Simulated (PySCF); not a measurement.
# SnBr: the SCF solver's settings, part 3 of 4

PySCF 2.14.0; each run moves one setting of the base script, with the edits that it forces.

**5. Level shift 1 hartree**

Variant 3 changes level shift: none → 1 hartree.

input.py

```python
from pyscf import gto, scf, mcscf, mrpt

mol = gto.M(
    atom='Sn 0 0 0; Br 0 0 2.465',
    basis='sto-3g',
    charge=0,
    spin=1,
    verbose=4,
)
mf = scf.ROHF(mol)
mf.level_shift = 1.0
mf.kernel()
mc = mcscf.CASSCF(mf, 4, 5)
mc.kernel()
mc.analyze()
mrpt.NEVPT(mc).kernel()
mf.dip_moment()
print('orbital energies (hartree):', mf.mo_energy[..., max(0, mol.nelec[1]-3):mol.nelec[0]+3].round(4))
```

On the command line:

```bash
python input.py
```

The log of the run:

```text
[... 20 set-up lines left out, the same as in an earlier log ...]
******** <class 'pyscf.scf.rohf.ROHF'> ********
method = ROHF
[... 2 set-up lines left out, the same as in an earlier log ...]
level_shift factor = 1.0
[... 11 set-up lines left out, the same as in an earlier log ...]
init E= -8487.06806974712

WARN: HOMO 0.313066254145517 >= LUMO 0.313066254145534

cycle= 1 E= -8507.93977110204  delta_E= -20.9  |g|= 0.278  |ddm|=  1.5
  HOMO = 0.511127622303632  LUMO = 1.13631939062354  gap/eV = 17.01233
cycle= 2 E= -8507.96003807251  delta_E= -0.0203  |g|= 0.122  |ddm|= 0.182
  HOMO = 0.521661031012123  LUMO = 1.14660840542704  gap/eV = 17.00568
cycle= 3 E= -8507.96686028246  delta_E= -0.00682  |g|= 0.0735  |ddm|= 0.114
  HOMO = 0.530450290447985  LUMO = 1.15521859256484  gap/eV = 17.00081
cycle= 4 E= -8507.96991394754  delta_E= -0.00305  |g|= 0.0478  |ddm|= 0.0817
  HOMO = 0.531679215634723  LUMO = 1.15687933203716  gap/eV = 17.01256
cycle= 5 E= -8507.97131908854  delta_E= -0.00141  |g|= 0.0303  |ddm|= 0.0594
  HOMO = 0.532273259790623  LUMO = 1.15739526711221  gap/eV = 17.01044
cycle= 6 E= -8507.97188043645  delta_E= -0.000561  |g|= 0.0193  |ddm|= 0.0376
  HOMO = 0.53240723316391  LUMO = 1.15753696396324  gap/eV = 17.01065
cycle= 7 E= -8507.97210751078  delta_E= -0.000227  |g|= 0.0122  |ddm|= 0.024
  HOMO = 0.532395253681954  LUMO = 1.15752746329339  gap/eV = 17.01071
cycle= 8 E= -8507.97219898449  delta_E= -9.15e-05  |g|= 0.00774  |ddm|= 0.0153
  HOMO = 0.532423497617867  LUMO = 1.15754205630898  gap/eV = 17.01034
cycle= 9 E= -8507.97223539968  delta_E= -3.64e-05  |g|= 0.00492  |ddm|= 0.00961
  HOMO = 0.532403489761546  LUMO = 1.15751871192028  gap/eV = 17.01025
cycle= 10 E= -8507.97225008128  delta_E= -1.47e-05  |g|= 0.00312  |ddm|= 0.00611
  HOMO = 0.532406953796076  LUMO = 1.15752011981796  gap/eV = 17.01020
cycle= 11 E= -8507.97225598334  delta_E= -5.9e-06  |g|= 0.00198  |ddm|= 0.00387
  HOMO = 0.532408387784905  LUMO = 1.15752084511584  gap/eV = 17.01018
cycle= 12 E= -8507.97225836219  delta_E= -2.38e-06  |g|= 0.00126  |ddm|= 0.00245
  HOMO = 0.532408459847145  LUMO = 1.15752074795415  gap/eV = 17.01017
cycle= 13 E= -8507.97225932245  delta_E= -9.6e-07  |g|= 0.000802  |ddm|= 0.00156
  HOMO = 0.532408877364671  LUMO = 1.15752089969773  gap/eV = 17.01016
cycle= 14 E= -8507.97225970981  delta_E= -3.87e-07  |g|= 0.00051  |ddm|= 0.00099
  HOMO = 0.532408944363758  LUMO = 1.15752091698474  gap/eV = 17.01016
cycle= 15 E= -8507.97225986623  delta_E= -1.56e-07  |g|= 0.000325  |ddm|= 0.000629
  HOMO = 0.532409297278701  LUMO = 1.15752112627468  gap/eV = 17.01016
cycle= 16 E= -8507.97225992933  delta_E= -6.31e-08  |g|= 0.000207  |ddm|= 0.000399
  HOMO = 0.532409273644853  LUMO = 1.15752110091454  gap/eV = 17.01016
cycle= 17 E= -8507.97225995484  delta_E= -2.55e-08  |g|= 0.000132  |ddm|= 0.000253
  HOMO = 0.532409305870126  LUMO = 1.15752110580541  gap/eV = 17.01016
cycle= 18 E= -8507.97225996517  delta_E= -1.03e-08  |g|= 8.37e-05  |ddm|= 0.000161
  HOMO = 0.532409329617354  LUMO = 1.15752111589071  gap/eV = 17.01016
cycle= 19 E= -8507.97225996934  delta_E= -4.17e-09  |g|= 5.33e-05  |ddm|= 0.000102
  HOMO = 0.53240935927567  LUMO = 1.15752112907083  gap/eV = 17.01016
cycle= 20 E= -8507.97225997102  delta_E= -1.68e-09  |g|= 3.4e-05  |ddm|= 6.48e-05
  HOMO = 0.5324093635367  LUMO = 1.15752112960748  gap/eV = 17.01016
cycle= 21 E= -8507.97225997169  delta_E= -6.69e-10  |g|= 2.16e-05  |ddm|= 4.12e-05
  HOMO = 0.0324066312223085  LUMO = 0.157518515107324  gap/eV = 3.40447
Extra cycle  E= -8507.97225997213  delta_E= -4.4e-10  |g|= 3.67e-06  |ddm|= 6.14e-05
converged SCF energy = -8507.97225997213

******** <class 'pyscf.mcscf.mc1step.CASSCF'> ********
CAS (3e+2e, 4o), ncore = 40, nvir = 1
max_cycle_macro = 50
max_cycle_micro = 4
conv_tol = 1e-07
conv_tol_grad = None
orbital rotation max_stepsize = 0.02
orbital rotation threshold for CI restart = 0.01
augmented hessian ah_max_cycle = 30
augmented hessian ah_conv_tol = 1e-12
augmented hessian ah_linear dependence = 1e-14
augmented hessian ah_level shift = 1e-08
augmented hessian ah_start_tol = 2.5
augmented hessian ah_start_cycle = 3
augmented hessian ah_grad_trust_region = 3
kf_trust_region = 3
kf_interval = 4
ci_response_space = 4
ci_grad_trust_region = 3
with_dep4 0
natorb = False
canonicalization = True
sorting_mo_energy = False
ao2mo_level = 2
internal_rotation = False
******** <class 'pyscf.fci.direct_spin1.FCISolver'> ********
max. cycles = 50
conv_tol = 1e-08
davidson only = False
linear dependence = 1e-12
level shift = 0.001
max iter space = 12
nroots = 1
pspace_size = 400
spin = None
CASCI E = -8507.97739728140  S^2 = 0.7500000
Set conv_tol_grad to 0.000316228
macro iter   1 ( 21 JK    4 micro), CASSCF E = -8507.98045423063  dE = -3.05694923e-03  S^2 = 0.7500000
               |grad[o]|=0.00957  |grad[c]|=0.0109  |ddm|=0.00871  |maxRot[o]|=0.159
macro iter   2 ( 21 JK    4 micro), CASSCF E = -8507.98343187721  dE = -2.97764658e-03  S^2 = 0.7500000
               |grad[o]|=0.0101  |grad[c]|=0.00874  |ddm|=0.00985  |maxRot[o]|=0.165
macro iter   3 ( 21 JK    4 micro), CASSCF E = -8507.98478503740  dE = -1.35316019e-03  S^2 = 0.7500000
               |grad[o]|=0.00809  |grad[c]|=0.0118  |ddm|=0.00573  |maxRot[o]|=0.107
macro iter   4 ( 12 JK    3 micro), CASSCF E = -8507.98552304986  dE = -7.38012457e-04  S^2 = 0.7500000
               |grad[o]|=0.00586  |grad[c]|=0.0115  |ddm|=0.00533  |maxRot[o]|=0.104
macro iter   5 (  7 JK    2 micro), CASSCF E = -8507.98577373122  dE = -2.50681363e-04  S^2 = 0.7500000
               |grad[o]|=0.00328  |grad[c]|=0.00717  |ddm|=0.00545  |maxRot[o]|=0.0699
macro iter   6 (  8 JK    2 micro), CASSCF E = -8507.98577351445  dE =  2.16776243e-07  S^2 = 0.7500000
               |grad[o]|=0.000876  |grad[c]|=0.00257  |ddm|=0.00193  |maxRot[o]|=0.0368
macro iter   7 ( 21 JK    4 micro), CASSCF E = -8507.98577549325  dE = -1.97880036e-06  S^2 = 0.7500000
               |grad[o]|=0.000411  |grad[c]|=0.00106  |ddm|=0.000107  |maxRot[o]|=0.0284
macro iter   8 (  7 JK    2 micro), CASSCF E = -8507.98579042403  dE = -1.49307816e-05  S^2 = 0.7500000
               |grad[o]|=0.000323  |grad[c]|=0.00181  |ddm|=0.000933  |maxRot[o]|=0.0383
macro iter   9 (  3 JK    1 micro), CASSCF E = -8507.98579226654  dE = -1.84251076e-06  S^2 = 0.7500000
               |grad[o]|=0.000121  |grad[c]|=0.000285  |ddm|=0.00012  |maxRot[o]|=0.0148
macro iter  10 (  3 JK    1 micro), CASSCF E = -8507.98579237276  dE = -1.06221705e-07  S^2 = 0.7500000
               |grad[o]|=3.36e-05  |grad[c]|=3.02e-05  |ddm|=1.26e-05  |maxRot[o]|=0.00448
macro iter  11 (  1 JK    1 micro), CASSCF E = -8507.98579237276  dE = -5.45696821e-12  S^2 = 0.7500000
               |grad[o]|=2.3e-06  |grad[c]|=2.25e-06  |ddm|=2.32e-06  |maxRot[o]|=    0
1-step CASSCF converged in  11 macro (125 JK  28 micro) steps
CASSCF canonicalization
Density matrix diagonal elements [1.9986311  1.94731471 1.         0.05405419]
CASSCF energy = -8507.98579237276
CASCI E = -8507.98579237276  E(CI) = -3.94240978561902  S^2 = 0.7500000
Natural occ [1.9986324  1.94731471 1.         0.0540529 ]
Natural orbital (expansion on meta-Lowdin AOs) in CAS space
               #1        #2        #3        #4
0 Sn 1s          0.00000   0.00114   0.00000   0.00000
0 Sn 2s         -0.00000  -0.00376  -0.00000  -0.00000
0 Sn 3s         -0.00000   0.00924   0.00000   0.00000
0 Sn 4s         -0.00000  -0.04207  -0.00000  -0.00000
0 Sn 5s          0.00000   0.94211   0.00000   0.00000
0 Sn 2px        -0.00003   0.00000  -0.00143  -0.00011
0 Sn 2py        -0.00038   0.00000   0.00011  -0.00142
0 Sn 2pz        -0.00000   0.00055   0.00000  -0.00000
0 Sn 3px        -0.00000  -0.00000   0.00291   0.00022
0 Sn 3py        -0.00001  -0.00000  -0.00022   0.00294
0 Sn 3pz         0.00000  -0.00046  -0.00000   0.00000
0 Sn 4px         0.00000   0.00000  -0.02510  -0.00195
0 Sn 4py         0.00003   0.00000   0.00187  -0.02615
0 Sn 4pz        -0.00000   0.00956   0.00000  -0.00000
0 Sn 5px         0.01609  -0.00000   0.98041   0.07257
0 Sn 5py         0.21571  -0.00000  -0.07311   0.97327
0 Sn 5pz         0.00001  -0.31594  -0.00000   0.00000
0 Sn 3dxy       -0.00000  -0.00006   0.00000   0.00000
0 Sn 3dyz        0.00065  -0.00000   0.00001  -0.00010
0 Sn 3dz^2       0.00000   0.00002  -0.00000  -0.00000
0 Sn 3dxz        0.00005  -0.00000  -0.00009  -0.00001
0 Sn 3dx2-y2     0.00000   0.00043   0.00000  -0.00000
0 Sn 4dxy        0.00000   0.00413  -0.00000  -0.00000
0 Sn 4dyz       -0.03113   0.00000  -0.00022   0.00337
0 Sn 4dz^2      -0.00000  -0.01462   0.00000   0.00000
0 Sn 4dxz       -0.00232   0.00000   0.00293   0.00025
0 Sn 4dx2-y2    -0.00000  -0.02752  -0.00000   0.00000
1 Br 1s         -0.00000   0.00008  -0.00000   0.00000
1 Br 2s         -0.00000  -0.00112   0.00000  -0.00000
1 Br 3s          0.00000  -0.00567   0.00000  -0.00000
1 Br 4s         -0.00000  -0.06059   0.00000  -0.00000
1 Br 2px         0.00010  -0.00000  -0.00027  -0.00002
1 Br 2py         0.00134  -0.00000   0.00002  -0.00032
1 Br 2pz        -0.00000   0.00015  -0.00000   0.00000
1 Br 3px        -0.00147   0.00000   0.00508   0.00043
1 Br 3py        -0.01968   0.00000  -0.00038   0.00577
1 Br 3pz         0.00000  -0.00390  -0.00000  -0.00000
1 Br 4px         0.07255  -0.00000  -0.18050  -0.01607
1 Br 4py         0.97290  -0.00000   0.01346  -0.21554
1 Br 4pz        -0.00001   0.07703  -0.00000   0.00000
1 Br 3dxy       -0.00000  -0.00002   0.00000  -0.00000
1 Br 3dyz       -0.00605  -0.00000  -0.00034   0.00462
1 Br 3dz^2       0.00000  -0.00342   0.00000  -0.00000
1 Br 3dxz       -0.00045  -0.00000   0.00454   0.00034
1 Br 3dx2-y2     0.00000   0.00015   0.00000   0.00000
<mo_coeff-mcscf|mo_coeff-hf>  1      1        1.00000000
<mo_coeff-mcscf|mo_coeff-hf>  2      2        1.00000000
<mo_coeff-mcscf|mo_coeff-hf>  3      3        1.00000000
<mo_coeff-mcscf|mo_coeff-hf>  4      4        1.00000000
<mo_coeff-mcscf|mo_coeff-hf>  5      5        1.00000000
<mo_coeff-mcscf|mo_coeff-hf>  6      6        1.00000000
<mo_coeff-mcscf|mo_coeff-hf>  7      7        1.00000000
<mo_coeff-mcscf|mo_coeff-hf>  8      8        1.00000000
<mo_coeff-mcscf|mo_coeff-hf>  9      9        1.00000000
<mo_coeff-mcscf|mo_coeff-hf>  10     10       1.00000000
<mo_coeff-mcscf|mo_coeff-hf>  11     11       0.99999991
<mo_coeff-mcscf|mo_coeff-hf>  12     12       0.99999999
<mo_coeff-mcscf|mo_coeff-hf>  13     13       0.99999993
<mo_coeff-mcscf|mo_coeff-hf>  14     14       1.00000000
<mo_coeff-mcscf|mo_coeff-hf>  15     15       0.99977654
<mo_coeff-mcscf|mo_coeff-hf>  16     16       1.00000000
<mo_coeff-mcscf|mo_coeff-hf>  17     17       1.00000000
<mo_coeff-mcscf|mo_coeff-hf>  18     18       1.00000000
<mo_coeff-mcscf|mo_coeff-hf>  19     19       0.99977654
<mo_coeff-mcscf|mo_coeff-hf>  20     20       0.99999998
<mo_coeff-mcscf|mo_coeff-hf>  21     21       0.99999995
<mo_coeff-mcscf|mo_coeff-hf>  22     22       0.99999904
<mo_coeff-mcscf|mo_coeff-hf>  23     23       1.00000000
<mo_coeff-mcscf|mo_coeff-hf>  24     24       0.99999585
<mo_coeff-mcscf|mo_coeff-hf>  25     25       0.99997939
<mo_coeff-mcscf|mo_coeff-hf>  26     26       0.99999697
<mo_coeff-mcscf|mo_coeff-hf>  27     27       0.99999974
<mo_coeff-mcscf|mo_coeff-hf>  28     28       0.99999691
<mo_coeff-mcscf|mo_coeff-hf>  29     29       0.99997320
<mo_coeff-mcscf|mo_coeff-hf>  30     30       1.00000000
<mo_coeff-mcscf|mo_coeff-hf>  31     31       1.00000000
<mo_coeff-mcscf|mo_coeff-hf>  32     32       0.99999943
<mo_coeff-mcscf|mo_coeff-hf>  33     33       0.99950762
<mo_coeff-mcscf|mo_coeff-hf>  34     34       0.99996913
<mo_coeff-mcscf|mo_coeff-hf>  35     35       1.00000000
<mo_coeff-mcscf|mo_coeff-hf>  36     36       0.99756561
<mo_coeff-mcscf|mo_coeff-hf>  37     37       0.99999971
<mo_coeff-mcscf|mo_coeff-hf>  38     38       0.99569497
<mo_coeff-mcscf|mo_coeff-hf>  39     39       0.80438163
<mo_coeff-mcscf|mo_coeff-hf>  39     42      -0.59390750
<mo_coeff-mcscf|mo_coeff-hf>  40     40       0.99999995
<mo_coeff-mcscf|mo_coeff-hf>  41     41       0.99992152
<mo_coeff-mcscf|mo_coeff-hf>  42     39       0.59095009
<mo_coeff-mcscf|mo_coeff-hf>  42     42       0.80252196
<mo_coeff-mcscf|mo_coeff-hf>  43     43       0.99999996
<mo_coeff-mcscf|mo_coeff-hf>  44     44       0.99999970
<mo_coeff-mcscf|mo_coeff-hf>  45     45       0.99998516
** Largest CI components **
  [alpha occ-orbitals] [beta occ-orbitals]            CI coefficient
  [0 1 2]              [0 1]                          -0.986301084507
  [0 2 3]              [0 3]                          -0.162304166262
 ** Mulliken pop on meta-lowdin orthogonal AOs  **
 ** Mulliken pop  **
pop of  0 Sn 1s           2.00000
pop of  0 Sn 2s           2.00000
pop of  0 Sn 3s           1.99997
pop of  0 Sn 4s           1.99989
pop of  0 Sn 5s           1.85597
pop of  0 Sn 2px          2.00000
pop of  0 Sn 2py          2.00000
pop of  0 Sn 2pz          2.00000
pop of  0 Sn 3px          1.99999
pop of  0 Sn 3py          1.99998
pop of  0 Sn 3pz          1.99997
pop of  0 Sn 4px          1.99936
pop of  0 Sn 4py          1.99867
pop of  0 Sn 4pz          1.99929
pop of  0 Sn 5px          1.02855
pop of  0 Sn 5py          0.15129
pop of  0 Sn 5pz          0.67723
pop of  0 Sn 3dxy         2.00000
pop of  0 Sn 3dyz         2.00000
pop of  0 Sn 3dz^2        1.99999
pop of  0 Sn 3dxz         2.00000
pop of  0 Sn 3dx2-y2      2.00000
pop of  0 Sn 4dxy         2.00000
pop of  0 Sn 4dyz         1.99998
pop of  0 Sn 4dz^2        1.99378
pop of  0 Sn 4dxz         1.99999
pop of  0 Sn 4dx2-y2      1.99996
pop of  1 Br 1s           2.00000
pop of  1 Br 2s           1.99998
pop of  1 Br 3s           1.99982
pop of  1 Br 4s           1.94597
pop of  1 Br 2px          2.00000
pop of  1 Br 2py          2.00000
pop of  1 Br 2pz          2.00000
pop of  1 Br 3px          1.99997
pop of  1 Br 3py          1.99993
pop of  1 Br 3pz          1.99945
pop of  1 Br 4px          1.96691
pop of  1 Br 4py          1.90812
pop of  1 Br 4pz          1.47653
pop of  1 Br 3dxy         2.00000
pop of  1 Br 3dyz         1.99996
pop of  1 Br 3dz^2        1.99952
pop of  1 Br 3dxz         1.99998
pop of  1 Br 3dx2-y2      2.00000
 ** Mulliken atomic charges  **
charge of    0Sn =      0.29615
charge of    1Br =     -0.29615
Mulliken spin population analysis on meta-Lowdin AOs:
 ** Mulliken pop on meta-lowdin orthogonal AOs  **
 ** Mulliken pop  **
pop of  0 Sn 1s          -0.00000
pop of  0 Sn 2s          -0.00000
pop of  0 Sn 3s          -0.00000
pop of  0 Sn 4s           0.00000
pop of  0 Sn 5s           0.00000
pop of  0 Sn 2px          0.00000
pop of  0 Sn 2py          0.00000
pop of  0 Sn 2pz         -0.00000
pop of  0 Sn 3px          0.00001
pop of  0 Sn 3py          0.00000
pop of  0 Sn 3pz         -0.00000
pop of  0 Sn 4px          0.00063
pop of  0 Sn 4py          0.00000
pop of  0 Sn 4pz          0.00000
pop of  0 Sn 5px          0.96077
pop of  0 Sn 5py          0.01219
pop of  0 Sn 5pz          0.00000
pop of  0 Sn 3dxy        -0.00000
pop of  0 Sn 3dyz        -0.00000
pop of  0 Sn 3dz^2        0.00000
pop of  0 Sn 3dxz         0.00000
pop of  0 Sn 3dx2-y2     -0.00000
pop of  0 Sn 4dxy         0.00000
pop of  0 Sn 4dyz        -0.00000
pop of  0 Sn 4dz^2       -0.00000
pop of  0 Sn 4dxz         0.00001
pop of  0 Sn 4dx2-y2      0.00000
pop of  1 Br 1s          -0.00000
pop of  1 Br 2s          -0.00000
pop of  1 Br 3s          -0.00000
pop of  1 Br 4s           0.00000
pop of  1 Br 2px          0.00000
pop of  1 Br 2py         -0.00000
pop of  1 Br 2pz          0.00000
pop of  1 Br 3px          0.00003
pop of  1 Br 3py         -0.00000
pop of  1 Br 3pz         -0.00000
pop of  1 Br 4px          0.03253
pop of  1 Br 4py         -0.00617
pop of  1 Br 4pz         -0.00000
pop of  1 Br 3dxy        -0.00000
pop of  1 Br 3dyz        -0.00000
pop of  1 Br 3dz^2       -0.00000
pop of  1 Br 3dxz         0.00002
pop of  1 Br 3dx2-y2     -0.00000
 ** Mulliken atomic charges  **
charge of    0Sn =     49.02640
charge of    1Br =     34.97360
spop of 0 Sn 1s        -0.00000
spop of 0 Sn 2s        -0.00000
spop of 0 Sn 3s        -0.00000
spop of 0 Sn 4s         0.00000
spop of 0 Sn 5s         0.00000
spop of 0 Sn 2px        0.00000
spop of 0 Sn 2py        0.00000
spop of 0 Sn 2pz       -0.00000
spop of 0 Sn 3px        0.00001
spop of 0 Sn 3py        0.00000
spop of 0 Sn 3pz       -0.00000
spop of 0 Sn 4px        0.00063
spop of 0 Sn 4py        0.00000
spop of 0 Sn 4pz        0.00000
spop of 0 Sn 5px        0.96077
spop of 0 Sn 5py        0.01219
spop of 0 Sn 5pz        0.00000
spop of 0 Sn 3dxy      -0.00000
spop of 0 Sn 3dyz      -0.00000
spop of 0 Sn 3dz^2      0.00000
spop of 0 Sn 3dxz       0.00000
spop of 0 Sn 3dx2-y2   -0.00000
spop of 0 Sn 4dxy       0.00000
spop of 0 Sn 4dyz      -0.00000
spop of 0 Sn 4dz^2     -0.00000
spop of 0 Sn 4dxz       0.00001
spop of 0 Sn 4dx2-y2    0.00000
spop of 1 Br 1s        -0.00000
spop of 1 Br 2s        -0.00000
spop of 1 Br 3s        -0.00000
spop of 1 Br 4s         0.00000
spop of 1 Br 2px        0.00000
spop of 1 Br 2py       -0.00000
spop of 1 Br 2pz        0.00000
spop of 1 Br 3px        0.00003
spop of 1 Br 3py       -0.00000
spop of 1 Br 3pz       -0.00000
spop of 1 Br 4px        0.03253
spop of 1 Br 4py       -0.00617
spop of 1 Br 4pz       -0.00000
spop of 1 Br 3dxy      -0.00000
spop of 1 Br 3dyz      -0.00000
spop of 1 Br 3dz^2     -0.00000
spop of 1 Br 3dxz       0.00002
spop of 1 Br 3dx2-y2   -0.00000
Mulliken atomic spins:
spin of  0Sn =      0.97360
spin of  1Br =      0.02640

******** <class 'pyscf.mrpt.nevpt2.NEVPT'> ********
NEVPT2 (3e+2e, 4o), ncore = 40, nvir = 1
root = 0
Natural occ [1.9986324  1.94731471 1.         0.0540529 ]
Natural orbital (expansion on meta-Lowdin AOs) in CAS space
               #1        #2        #3        #4
0 Sn 1s          0.00000   0.00114   0.00000   0.00000
0 Sn 2s         -0.00000  -0.00376  -0.00000  -0.00000
0 Sn 3s         -0.00000   0.00924   0.00000   0.00000
0 Sn 4s         -0.00000  -0.04207  -0.00000  -0.00000
0 Sn 5s          0.00000   0.94211   0.00000   0.00000
0 Sn 2px        -0.00003   0.00000  -0.00143  -0.00011
0 Sn 2py        -0.00038   0.00000   0.00011  -0.00142
0 Sn 2pz        -0.00000   0.00055   0.00000  -0.00000
0 Sn 3px        -0.00000  -0.00000   0.00291   0.00022
0 Sn 3py        -0.00001  -0.00000  -0.00022   0.00294
0 Sn 3pz         0.00000  -0.00046  -0.00000   0.00000
0 Sn 4px         0.00000   0.00000  -0.02510  -0.00195
0 Sn 4py         0.00003   0.00000   0.00187  -0.02615
0 Sn 4pz        -0.00000   0.00956   0.00000  -0.00000
0 Sn 5px         0.01609  -0.00000   0.98041   0.07257
0 Sn 5py         0.21571  -0.00000  -0.07311   0.97327
0 Sn 5pz         0.00001  -0.31594  -0.00000   0.00000
0 Sn 3dxy       -0.00000  -0.00006   0.00000   0.00000
0 Sn 3dyz        0.00065  -0.00000   0.00001  -0.00010
0 Sn 3dz^2       0.00000   0.00002  -0.00000  -0.00000
0 Sn 3dxz        0.00005  -0.00000  -0.00009  -0.00001
0 Sn 3dx2-y2     0.00000   0.00043   0.00000  -0.00000
0 Sn 4dxy        0.00000   0.00413  -0.00000  -0.00000
0 Sn 4dyz       -0.03113   0.00000  -0.00022   0.00337
0 Sn 4dz^2      -0.00000  -0.01462   0.00000   0.00000
0 Sn 4dxz       -0.00232   0.00000   0.00293   0.00025
0 Sn 4dx2-y2    -0.00000  -0.02752  -0.00000   0.00000
1 Br 1s         -0.00000   0.00008  -0.00000   0.00000
1 Br 2s         -0.00000  -0.00112   0.00000  -0.00000
1 Br 3s          0.00000  -0.00567   0.00000  -0.00000
1 Br 4s         -0.00000  -0.06059   0.00000  -0.00000
1 Br 2px         0.00010  -0.00000  -0.00027  -0.00002
1 Br 2py         0.00134  -0.00000   0.00002  -0.00032
1 Br 2pz        -0.00000   0.00015  -0.00000   0.00000
1 Br 3px        -0.00147   0.00000   0.00508   0.00043
1 Br 3py        -0.01968   0.00000  -0.00038   0.00577
1 Br 3pz         0.00000  -0.00390  -0.00000  -0.00000
1 Br 4px         0.07255  -0.00000  -0.18050  -0.01607
1 Br 4py         0.97290  -0.00000   0.01346  -0.21554
1 Br 4pz        -0.00001   0.07703  -0.00000   0.00000
1 Br 3dxy       -0.00000  -0.00002   0.00000  -0.00000
1 Br 3dyz       -0.00605  -0.00000  -0.00034   0.00462
1 Br 3dz^2       0.00000  -0.00342   0.00000  -0.00000
1 Br 3dxz       -0.00045  -0.00000   0.00454   0.00034
1 Br 3dx2-y2     0.00000   0.00015   0.00000   0.00000
<CAS-nat-orb|mo-hf>  41     41       0.99992124
<CAS-nat-orb|mo-hf>  42     39       0.59095012
<CAS-nat-orb|mo-hf>  42     42       0.80252200
<CAS-nat-orb|mo-hf>  43     43       0.99999996
<CAS-nat-orb|mo-hf>  44     44       0.99999938
Sr    (-1)',   E = -0.00079255396179
Si    (+1)',   E = -0.00045188081259
Sijrs (0)  ,   E = -0.00403767364174
Sijr  (+1) ,   E = -0.00123616001677
Srsi  (-1) ,   E = -0.00019957239461
Srs   (-2) ,   E = -0.00162723376806
Sij   (+2) ,   E = -0.00016619075545
Sir   (0)' ,   E = -0.00386301345396
Nevpt2 Energy = -0.012374278804974
Dipole moment(X, Y, Z, Debye): -0.00000, -0.00000, -2.41835
orbital energies (hartree): [-0.2947 -0.2921 -0.2402  0.0324  0.1575  0.3328]
```

It took 4.7 s on 1 thread, shared host.

Result: E(SCF) = -8507.972260 Eh (no change), 21 cycles, E(CAS) − E(SCF) = -0.01353 Eh, NEVPT2 = -0.01237 Eh, μ = 2.42 D (of the SCF density).

Natural occupations of the active orbitals: 2.00, 1.95, 1.00, 0.05. All lie within 0.1 of a whole number.

[end of part 3 of 4]
